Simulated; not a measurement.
# Bi3F2: a trial structure relaxed, part 2 of 2

Aim: relax Bi3F2 from this start, anti-A-type sesquioxide type (P-3m1, No. 164), and see where it ends.

DFT PBE, scalar-relativistic, plane waves, PAW. Earlier steps stand in the parts before.

## 4. The relaxation

Input file input.yaml:

```yaml
crystal:
  lattice:
    - [4.3969815102, 0.0, 0.0]
    - [-2.1984907551, 3.8078976878, 0.0]
    - [0.0, 0.0, 7.3457823857]
  atoms:
    - { symbol: Bi, position: [0.0, 0.0, 0.0] }
    - { symbol: Bi, position: [0.3333333333, 0.6666666667, 0.734255464] }
    - { symbol: Bi, position: [0.6666666667, 0.3333333333, 0.265744536] }
    - { symbol: F, position: [0.3333333333, 0.6666666667, 0.3795149237] }
    - { symbol: F, position: [0.6666666667, 0.3333333333, 0.6204850763] }
basis:
  ecutwfc: 420
kpoints:
  mp_grid: { grid: [12, 12, 6] }
hamiltonian:
  xc: pbe
scf:
  occupations: { method: gaussian, width: 0.1 }
output:
  forces: true
  stress: true
  eigenvalues: true
  write_density: true
  write_potential: true
  elf: true
  volumetric_format: npy
relax:
  adjacent_minimum: "off"
  f_tol: 0.01
  max_steps: 80
  cell: { stress_tol: 0.05 }
```

Command:

```console
> dft run input.yaml --threads 1 --pin off --max-ram 2560MiB --backend cpu --events-out ev --progress --plain --runs-dir out
```

The log of the run:

```text
Warning: RAYON_NUM_THREADS=1 ignored (pool sized by the plan → 1); use --threads N
Engine: dft, aarch64-unknown-linux-gnu
Pseudopotentials: kind: paw
Pseudopotential: Bi, paw, valence charge 15, recommended cutoff 420 eV (normal), Bi.paw
Pseudopotential: F, paw, valence charge 7, recommended cutoff 420 eV (normal), F.paw
Functional definition: PBE
  parameter kappa = 0.804
  parameter beta = 0.06672455060314922
  exchange = pbe_x(kappa = kappa, mu = beta*pi^2/3)
  correlation = pbe_c(beta = beta)
Crystal: 5 atoms, lattice volume = 122.992 Å³
Basis set: ecut = 420 eV, 2419 PW (Γ), exchange–correlation on 60×60×100 points (8 copies of the dense FFT grid, shifted against one another)
Bands: 36, of which v1, the nominal top of the filled ones, is band 30 counted from 1 (29 counted from 0)
Symmetry: 12 space group operations
Space group: P-3m1 (ITA 164), of the structure as read, at distance tolerance 5.0e-5 Å
k-points: 100 of 864
Non-local potential: Bi, projectors of the file, l = 0: 2, l = 1: 2, l = 2: 2, l = 3: 2
Non-local potential: F, projectors of the file, l = 0: 2, l = 1: 2, l = 2: 1
PAW form: soft (Blöchl's): semilocal exchange-correlation on the pseudo side does not see the compensation charge
PAW one-centre angular grid: Bi, 590 points (default); XC on 64 Gauss nodes
PAW one-centre angular grid: F, 110 points (default); XC on 64 Gauss nodes
Initial density: superposition of atomic densities (neutral atoms: chi_scale 0, normalization atom), corrected by the library's trained network
Initial wavefunctions: pseudopotential atomic-orbital guess
Functional: x = pbe(κ = 0.804, μ = 0.2195149727645171), c = pbe(β = 0.06672455060314922)
SCF iter   1: F=—  HF=-38805.618456 eV  |F-HF|=—  |Δ(HF+E_count)|=         —  Δρ=4.68e-3  dr2=2.55e-2  ethr=1.77e-3  ⟨swp⟩=7.9  Hψ=16771  notcnv=0
preconditioner: auto → LDOS  [metal: Δε(μ)=0.007 eV  Ē_g=18.546 eV  σ=0.100 eV  W_gap=0.04  n_scr=34 (ndim 8)  ℏωp=25.7 eV  f_vac=0.049  D(μ)=3.37/eV (n_scr^D=22)  β→1.0]
SCF iter   2: F=—  HF=-38805.614624 eV  |F-HF|=—  |Δ(HF+E_count)|=   3.83e-3  Δρ=1.55e-3  dr2=3.72e-3  ethr=4.33e-5  ⟨swp⟩=2.0  Hψ=7538  notcnv=0  defer=9
SCF iter   3: F=—  HF=-38805.613963 eV  |F-HF|=—  |Δ(HF+E_count)|=   6.60e-4  Δρ=7.81e-4  dr2=8.92e-4  ethr=6.30e-6  ⟨swp⟩=2.0  Hψ=6467  notcnv=0  defer=9
SCF iter   4: F=—  HF=-38805.613745 eV  |F-HF|=—  |Δ(HF+E_count)|=   2.19e-4  Δρ=3.34e-4  dr2=1.15e-4  ethr=1.51e-6  ⟨swp⟩=2.0  Hψ=5664  notcnv=0  defer=9
SCF iter   5: F=—  HF=-38805.613727 eV  |F-HF|=—  |Δ(HF+E_count)|=   1.79e-5  Δρ=5.55e-5  dr2=4.71e-6  ethr=1.94e-7  ⟨swp⟩=2.3  Hψ=5137  notcnv=0  defer=9
SCF iter   6: F=—  HF=-38805.613811 eV  |F-HF|=—  |Δ(HF+E_count)|=   8.44e-5  Δρ=8.94e-6  dr2=1.22e-7  ethr=7.98e-9  ⟨swp⟩=2.2  Hψ=6240  notcnv=0  defer=9
SCF iter   7: F=-38805.613811 eV  HF=-38805.613811 eV  |F-HF|=1.86e-9  |Δ(HF+E_count)|=   7.48e-8  Δρ=2.36e-6  dr2=1.05e-8  ethr=1.69e-10  ⟨swp⟩=13.7  Hψ=27902  notcnv=0
SCF 1 converged in 7 iterations: F = -38805.613811 eV  dr2 = 1.05e-8
relax step   1: F+E_penalty+E_count = -38805.61381113 eV  Δ(F+E_penalty+E_count) = +0.000e0 eV  max|allowed force component| = 7.463e-2 eV/Å  Δτ_max = 0.0000 Å  P = -0.058 GPa  Ω = 122.992 Å³  (7 SCF iters, dr2 threshold 1.00e-7 eV, accepted)
Crystal: 5 atoms, lattice volume = 122.560 Å³
Basis set: ecut = 420 eV, 2383 PW (Γ), exchange–correlation on 60×60×100 points (8 copies of the dense FFT grid, shifted against one another)
Initial density: handed on by an earlier stage of this run
Initial wavefunctions: those handed on with the density
iter 1 solved again at ethr=7.23e-6 eV; its pass at ethr=3.10e-3 eV (dr2=4.26e-3 eV) is discarded
SCF iter   1: F=—  HF=-38805.616564 eV  |F-HF|=—  |Δ(HF+E_count)|=         —  Δρ=1.89e-3  dr2=4.15e-3  ethr=7.23e-6  ⟨swp⟩=2.8  Hψ=20584  notcnv=0
preconditioner: auto → LDOS  [metal: Δε(μ)=0.002 eV  Ē_g=18.564 eV  σ=0.100 eV  W_gap=0.01  n_scr=34 (ndim 8)  ℏωp=25.8 eV  f_vac=0.049  D(μ)=3.20/eV (n_scr^D=22)  β→1.0]
SCF iter   2: F=—  HF=-38805.615930 eV  |F-HF|=—  |Δ(HF+E_count)|=   6.35e-4  Δρ=9.75e-4  dr2=1.88e-3  ethr=7.04e-6  ⟨swp⟩=2.0  Hψ=6558  notcnv=0
SCF iter   3: F=—  HF=-38805.615401 eV  |F-HF|=—  |Δ(HF+E_count)|=   5.28e-4  Δρ=3.37e-4  dr2=1.47e-4  ethr=3.18e-6  ⟨swp⟩=2.0  Hψ=6556  notcnv=0
SCF iter   4: F=—  HF=-38805.615539 eV  |F-HF|=—  |Δ(HF+E_count)|=   1.38e-4  Δρ=9.39e-5  dr2=1.67e-5  ethr=2.49e-7  ⟨swp⟩=2.1  Hψ=6266  notcnv=0
SCF iter   5: F=—  HF=-38805.615538 eV  |F-HF|=—  |Δ(HF+E_count)|=   7.47e-7  Δρ=2.00e-5  dr2=6.55e-7  ethr=2.83e-8  ⟨swp⟩=2.0  Hψ=4573  notcnv=0
SCF iter   6: F=-38805.615539 eV  HF=-38805.615538 eV  |F-HF|=3.11e-8  |Δ(HF+E_count)|=   4.45e-7  Δρ=4.42e-6  dr2=4.55e-8  ethr=5.90e-10  ⟨swp⟩=11.8  Hψ=29599  notcnv=0
SCF 2 converged in 6 iterations: F = -38805.615539 eV  dr2 = 4.55e-8
relax step   2: F+E_penalty+E_count = -38805.61553851 eV  Δ(F+E_penalty+E_count) = -1.727e-3 eV  max|allowed force component| = 1.559e-1 eV/Å  Δτ_max = 0.0300 Å  P = +0.097 GPa  Ω = 122.560 Å³  energy of the carried Pulay correction = +5.946e-4 eV  (6 SCF iters, dr2 threshold 3.48e-7 eV, accepted)
Crystal: 5 atoms, lattice volume = 122.614 Å³
iter 1 solved again at ethr=9.66e-6 eV; its pass at ethr=3.10e-3 eV (dr2=5.70e-3 eV) is discarded
SCF iter   1: F=—  HF=-38805.620389 eV  |F-HF|=—  |Δ(HF+E_count)|=         —  Δρ=2.00e-3  dr2=6.12e-3  ethr=9.66e-6  ⟨swp⟩=3.0  Hψ=17721  notcnv=0
preconditioner: auto → LDOS  [metal: Δε(μ)=0.009 eV  Ē_g=18.560 eV  σ=0.100 eV  W_gap=0.05  n_scr=34 (ndim 8)  ℏωp=25.8 eV  f_vac=0.050  D(μ)=3.30/eV (n_scr^D=22)  β→1.0]
SCF iter   2: F=—  HF=-38805.619525 eV  |F-HF|=—  |Δ(HF+E_count)|=   8.64e-4  Δρ=1.40e-3  dr2=2.84e-3  ethr=9.66e-6  ⟨swp⟩=2.0  Hψ=6580  notcnv=0
SCF iter   3: F=—  HF=-38805.618663 eV  |F-HF|=—  |Δ(HF+E_count)|=   8.62e-4  Δρ=1.75e-4  dr2=6.04e-5  ethr=4.81e-6  ⟨swp⟩=2.0  Hψ=6553  notcnv=0
SCF iter   4: F=—  HF=-38805.618763 eV  |F-HF|=—  |Δ(HF+E_count)|=   1.01e-4  Δρ=4.06e-5  dr2=4.24e-6  ethr=1.02e-7  ⟨swp⟩=2.0  Hψ=6453  notcnv=0
SCF iter   5: F=-38805.618765 eV  HF=-38805.618765 eV  |F-HF|=1.14e-7  |Δ(HF+E_count)|=   1.20e-6  Δρ=1.10e-5  dr2=3.43e-7  ethr=8.47e-10  ⟨swp⟩=12.2  Hψ=30907  notcnv=0
SCF 3 converged in 5 iterations: F = -38805.618765 eV  dr2 = 3.43e-7
  Residual-converged pass: ⟨swp⟩=1.0  Hψ=4004  notcnv=0  max |occ|·‖R‖ = 7.1e-9 eV (tolerance 1.0e-8 eV)  dr2=3.43e-7  dr2_onsite=2.91e-9  max |Δocc| = 1.0e-9
relax step   3: F+E_penalty+E_count = -38805.61876475 eV  Δ(F+E_penalty+E_count) = -3.226e-3 eV  max|allowed force component| = 2.022e-2 eV/Å  Δτ_max = 0.0158 Å  P = +0.066 GPa  Ω = 122.614 Å³  energy of the carried Pulay correction = +5.213e-4 eV  (5 SCF iters, dr2 threshold 5.00e-7 eV, accepted)
[... 10 lines left out ...]
relax step   4: F+E_penalty+E_count = -38805.61905389 eV  Δ(F+E_penalty+E_count) = -2.891e-4 eV  max|allowed force component| = 7.509e-3 eV/Å  Δτ_max = 0.0060 Å  P = +0.024 GPa  Ω = 122.667 Å³  energy of the carried Pulay correction = +4.481e-4 eV  (6 SCF iters, dr2 threshold 1.13e-7 eV, accepted)
[... 9 lines left out ...]
relax step   5: F+E_penalty+E_count = -38805.61907823 eV  Δ(F+E_penalty+E_count) = -2.434e-5 eV  max|allowed force component| = 7.690e-3 eV/Å  Δτ_max = 0.0010 Å  P = -0.004 GPa  Ω = 122.701 Å³  energy of the carried Pulay correction = +4.001e-4 eV  (4 SCF iters, dr2 threshold 2.08e-8 eV, accepted)
[... 8 lines left out ...]
relax step   6: F+E_penalty+E_count = -38805.61905751 eV  Δ(F+E_penalty+E_count) = +2.072e-5 eV  max|allowed force component| = 8.423e-3 eV/Å  Δτ_max = 0.0000 Å  P = -0.005 GPa  Ω = 122.701 Å³  stress off target by 7.05e-2 GPa  SCF on the basis re-selected at this cell (its energy is not comparable with the rows above)  (5 SCF iters)
[... 11 lines left out ...]
relax step   7: F+E_penalty+E_count = -38805.61930436 eV  Δ(F+E_penalty+E_count) = -2.469e-4 eV  max|allowed force component| = 4.529e-3 eV/Å  Δτ_max = 0.0088 Å  P = -0.005 GPa  Ω = 122.675 Å³  energy of the carried Pulay correction = +3.955e-5 eV  (6 SCF iters, dr2 threshold 1.24e-8 eV, accepted)
[... 13 lines left out ...]
relax step   8: F+E_penalty+E_count = -38805.61949302 eV  Δ(F+E_penalty+E_count) = -1.887e-4 eV  max|allowed force component| = 5.987e-4 eV/Å  Δτ_max = 0.0101 Å  P = +0.011 GPa  Ω = 122.615 Å³  energy of the carried Pulay correction = +1.277e-4 eV  (9 SCF iters, accepted)
Basis set: ecut = 420 eV, 2419 PW (Γ), exchange–correlation on 60×60×108 points (8 copies of the dense FFT grid, shifted against one another)
iter 1 solved again at ethr=1.59e-8 eV; its pass at ethr=3.10e-3 eV (dr2=9.40e-6 eV) is discarded
SCF iter   1: F=—  HF=-38805.619361 eV  |F-HF|=—  |Δ(HF+E_count)|=         —  Δρ=1.73e-5  dr2=4.10e-8  ethr=1.59e-8  ⟨swp⟩=4.2  Hψ=27899  notcnv=0
preconditioner: auto → LDOS  [metal: Δε(μ)=0.004 eV  Ē_g=18.557 eV  σ=0.100 eV  W_gap=0.02  n_scr=34 (ndim 8)  ℏωp=25.8 eV  f_vac=0.051  D(μ)=3.23/eV (n_scr^D=22)  β→1.0]
SCF iter   2: F=—  HF=-38805.619417 eV  |F-HF|=—  |Δ(HF+E_count)|=   5.54e-5  Δρ=1.97e-6  dr2=1.38e-9  ethr=6.94e-11  ⟨swp⟩=2.1  Hψ=6601  notcnv=0
SCF iter   3: F=—  HF=-38805.619417 eV  |F-HF|=—  |Δ(HF+E_count)|=  6.26e-10  Δρ=3.28e-7  dr2=1.28e-10  ethr=1.00e-12  ⟨swp⟩=9.7  Hψ=23625  notcnv=0
SCF iter   4: F=-38805.619417 eV  HF=-38805.619417 eV  |F-HF|=2.18e-11  |Δ(HF+E_count)|=  1.16e-10  Δρ=1.44e-7  dr2=2.59e-11  ethr=1.00e-12  ⟨swp⟩=6.8  Hψ=17426  notcnv=0
SCF 9 converged in 4 iterations: F = -38805.619417 eV  dr2 = 2.59e-11
relax step   9: F+E_penalty+E_count = -38805.61941662 eV  Δ(F+E_penalty+E_count) = +7.640e-5 eV  max|allowed force component| = 6.483e-4 eV/Å  Δτ_max = 0.0000 Å  P = +0.010 GPa  Ω = 122.615 Å³  stress off target by 2.28e-2 GPa  SCF on the basis re-selected at this cell (its energy is not comparable with the rows above)  (4 SCF iters)
basis re-selected at this cell: Δ(F+E_penalty+E_count) = +7.640e-5 eV, ΔP = -0.001 GPa vs the last step (what re-selecting the basis moved, of the pressure what is left beyond the Pulay correction that the steps carried, after the strain that the cell walked since its last selection, with what the two solves' SCF thresholds leave and, on support functions, any second-order correction that the steps lacked; it is no measure of the basis error at this ecutwfc). The dense FFT grid was sized anew with the basis: this SCF ran on 30×30×54 points, the steps before it on 30×30×50, so part of this shift can come from that change (see relax.cell in the input reference). This SCF's stress stands 2.28e-2 GPa from its target on what of the cell is left free (relax.cell.stress_tol is 5.00e-2 GPa) and its largest allowed force component is 6.48e-4 eV/Å (relax.f_tol is 1.00e-2 eV/Å): within both
SCF converged after 4 iterations
Free energy (F): -38805.619417 eV
Harris-Foulkes:  -38805.619417 eV  (|F-HF|=2.18e-11)
Internal energy: -38805.603267 eV  (E = F + TS)
E sigma→0 (E₀):  -38805.611342 eV
Entropy (-TS):   -0.016149 eV (-3.230 meV/atom)
Fermi energy:    9.398494 eV
--- Per-component energies (eV) ---
  E_band       = -383.068451
  E_kinetic    = 1315.291878
  E_local      = -5703.662982  (includes V_loc(G=0)·N_el)
  E_nonlocal   = 1828.056997
  E_hartree    = 1901.321104
  E_xc         = -612.932721
  E_vxc        = -636.265841  (∫ρ·V_xc dr)
  E_paw        = -32389.099265  (= ΣΔE_a)
  E_vpaw       = -989.133510  (= ΣTr[D̂ρ^β])
  E_aug_tail   = 0.002807  (compensation charges beyond the density's cutoff)
  E_ewald      = -5144.581086
  E_smearing   = -0.016149  (= −TS)
  E_closure    = 0.000000  (closes the sum)
  Σ components = -38805.619417   (vs F -38805.619417, Δ=0.00e0)
--- Forces (eV/Å), atoms counted from 1 ---
  atom   1  Bi     0.00000000    -0.00000000     0.00000000
  atom   2  Bi    -0.00000000     0.00000000     0.00064831
  atom   3  Bi     0.00000000    -0.00000000    -0.00064831
  atom   4  F      0.00000000    -0.00000000    -0.00030379
  atom   5  F     -0.00000000     0.00000000     0.00030379
  max |Σ_I F_I| component: 3.47e-17 eV/Å
--- Stress (GPa, compression-positive) ---
        0.003687      -0.000000      -0.000000
       -0.000000       0.003687       0.000000
       -0.000000       0.000000       0.022763
  P = ⅓ Tr σ = 0.0100 GPa (0.100 kbar)
--- Band table (eV; the first three rows and the last of 100) ---
  k-point 0: bands = ["-14.5282", "-14.3053", "-14.3053", "-14.2921", "-14.2786", "-14.2786", "-14.2783", "-14.2783", "-14.2743", "-14.2665", "-14.2665", "-13.7743", "-13.2591", "-13.2544", "-13.2544", "-13.2511", "-13.2511", "-3.5048", "-2.0382", "0.6387", "3.8487", "3.8563", "3.8563", "4.3503", "4.3503", "4.7986", "8.2694", "8.7056", "8.7056", "9.5101", "10.2793", "10.2793", "11.7210", "11.8494", "11.8494", "15.3714"]
  k-point 1: bands = ["-14.5290", "-14.3037", "-14.3037", "-14.2919", "-14.2800", "-14.2800", "-14.2772", "-14.2772", "-14.2726", "-14.2678", "-14.2678", "-13.7756", "-13.2590", "-13.2544", "-13.2544", "-13.2510", "-13.2510", "-3.5334", "-1.9754", "0.6055", "3.7789", "3.8571", "3.8571", "4.3495", "4.3495", "4.8566", "8.2901", "8.7262", "8.7262", "9.5862", "10.2018", "10.2018", "11.5185", "11.9239", "11.9239", "15.6308"]
  k-point 2: bands = ["-14.5304", "-14.2999", "-14.2999", "-14.2913", "-14.2809", "-14.2809", "-14.2776", "-14.2776", "-14.2704", "-14.2704", "-14.2693", "-13.7782", "-13.2590", "-13.2543", "-13.2543", "-13.2510", "-13.2510", "-3.5859", "-1.8506", "0.5343", "3.6591", "3.8588", "3.8588", "4.3480", "4.3480", "4.9550", "8.3211", "8.7718", "8.7718", "9.8001", "10.0567", "10.0567", "11.1031", "12.0596", "12.0596", "15.6224"]
  k-point 99: bands = ["-14.5858", "-14.5858", "-14.2788", "-14.2768", "-14.2768", "-14.2759", "-14.2702", "-14.2689", "-14.2631", "-14.2631", "-13.8114", "-13.8114", "-13.2716", "-13.2716", "-13.2537", "-13.2498", "-13.2498", "-1.8365", "-1.8365", "-1.2670", "2.9693", "3.9930", "3.9930", "4.1435", "4.4370", "4.4370", "6.4332", "6.4332", "6.9704", "10.1508", "10.1508", "10.3340", "12.7667", "12.7667", "13.3042", "16.0269"]
--- Relaxed structure (7 steps of the walk, 7 accepted, 2 SCFs on fresh bases) ---
  F+E_penalty+E_count = -38805.61941662 eV   max|allowed force component| = 6.483e-4 eV/Å   (the final SCF, on the basis selected at the relaxed cell)
  cell:  # Å, volume = 122.6148 Å³
    - [4.3500975717567165, 7.109279932312895e-33, 3.843290950232535e-18]
    - [-2.1750487858783583, 3.7672950060823167, -1.921645475116255e-18]
    - [6.4207636306543886e-18, 2.0103291068336156e-32, 7.481941764055649]
  atoms:
    - { symbol: Bi, position: [-1.0735579340557623e-34, -2.1073854287944087e-35, -1.5940280895930228e-19] }
    - { symbol: Bi, position: [0.3333333333333333, 0.6666666666666666, 0.7328137394397032] }
    - { symbol: Bi, position: [0.6666666666666666, 0.3333333333333333, 0.26718626056029715] }
    - { symbol: F, position: [0.3333333333333333, 0.6666666666666666, 0.38011446527393833] }
    - { symbol: F, position: [0.6666666666666666, 0.3333333333333333, 0.6198855347260619] }
```

Run time: 5.7 min. Hardware: 1 thread of Arm Neoverse V1, shared host; peak memory 0.58 GiB.

Relaxation path:

| step | E - E(step 1) (eV/cell) | largest force component (eV/Å) | pressure (GPa) | volume (Å³) |
| --- | --- | --- | --- | --- |
| 1 | 0.0000 | 0.0746 | -0.06 | 122.99 |
| 2 | -0.0017 | 0.1559 | 0.10 | 122.56 |
| 3 | -0.0050 | 0.0202 | 0.07 | 122.61 |
| 4 | -0.0052 | 0.0075 | 0.02 | 122.67 |
| 5 | -0.0053 | 0.0077 | 0.00 | 122.70 |
| 6 | -0.0052 | 0.0084 | -0.01 | 122.70 |
| 7 | -0.0055 | 0.0045 | -0.01 | 122.68 |
| 8 | -0.0057 | 0.0006 | 0.01 | 122.61 |
| 9 | -0.0056 | 0.0006 | 0.01 | 122.61 |

Step 1 is the start. Steps 6, 9 each repeat the geometry before them on a plane-wave basis chosen anew, so the energy can jump there without any move.

|  | before | after | change |
| --- | --- | --- | --- |
| a (Å) | 4.397 | 4.350 | -1.1 % |
| b (Å) | 4.397 | 4.350 | -1.1 % |
| c (Å) | 7.346 | 7.482 | +1.9 % |
| volume (Å³/atom) | 24.60 | 24.52 | -0.3 % |
| shortest distance (Å) | 2.606 | 2.639 | +1.3 % |
| space group (0.01 Å) | P-3m1 | P-3m1 | same |

Forces and stress were held to the start's 12 operations: a distortion of lower symmetry was not tested.

Density in a lattice plane of the grid's cell (edges 4.35 and 7.48 Å, at 0.333 of the third edge), which holds Bi and F.

Ten even steps from '0' (0.03 e/Å³) to '9' (10.90 e/Å³):
```
00000000000000
00000000000000
00000000000000
00000000000000
00000000000000
00000000011000
00000000387200
00000000498200
00000000122000
00000000000000
00000000000000
00000000000000
00000000232100
00000001465310
00000002466310
00000001243200
00000000010000
00000000000000
00000000000000
00000000000000
```
Columns run along the first of these edges and rows up along the second, over one cell in 14 and 20 even steps from the bottom left corner. Atoms in the plane (fractional): Bi at (0.67, 0.27), F at (0.67, 0.62).

ELF in the same plane.

Values, 12 rows by 6 columns:
```
0.40 0.48 0.40 0.12 0.04 0.13
0.30 0.41 0.30 0.06 0.03 0.06
0.24 0.38 0.24 0.13 0.47 0.14
0.13 0.39 0.15 0.66 0.74 0.64
0.06 0.17 0.07 0.72 0.69 0.70
0.02 0.04 0.03 0.17 0.47 0.17
0.06 0.15 0.07 0.29 0.34 0.29
0.13 0.10 0.15 0.47 0.22 0.46
0.24 0.06 0.24 0.41 0.22 0.40
0.30 0.24 0.30 0.39 0.41 0.39
0.40 0.42 0.40 0.28 0.27 0.29
0.42 0.43 0.42 0.19 0.10 0.20
```
Columns run along the first of these edges and rows up along the second, over one cell in 6 and 12 even steps from the bottom left corner. Atoms in the plane (fractional): Bi at (0.67, 0.27), F at (0.67, 0.62).

Both are smooth fields of the valence electrons: close to the nuclei they are not physical.

Outside the cores ELF peaks at 0.81 in the shell around F, 0.5 Å from F; 0.49 on the Bi–Bi line, 1.4 Å from Bi.

## 5. Results

What follows sums up all 2 parts. Changes of volume or cell count from the first structure of part 1.

Formation energies count from the elements, computed with the same settings in runs not shown here.

| quantity | value |
| --- | --- |
| cell | a = 4.350 Å, b = 4.350 Å, c = 7.482 Å, α = 90.00°, β = 90.00°, γ = 120.00° |
| space group | P-3m1 (No. 164) |
| volume | 24.52 Å³/atom |
| gap on the mesh | none (metal) |
| formation energy from the elements | -0.955 eV/atom |

**Reading.** The space group stayed P-3m1, and from the first guess the volume went from 22.20 to 24.52 Å³/atom. With -0.96 eV/atom it lies under the elements, which doesn't yet make it stable against other compounds of them. Spin-orbit coupling is left out for Bi. The final runs have no spin polarisation, so no magnetic state was tried and one may lie lower.
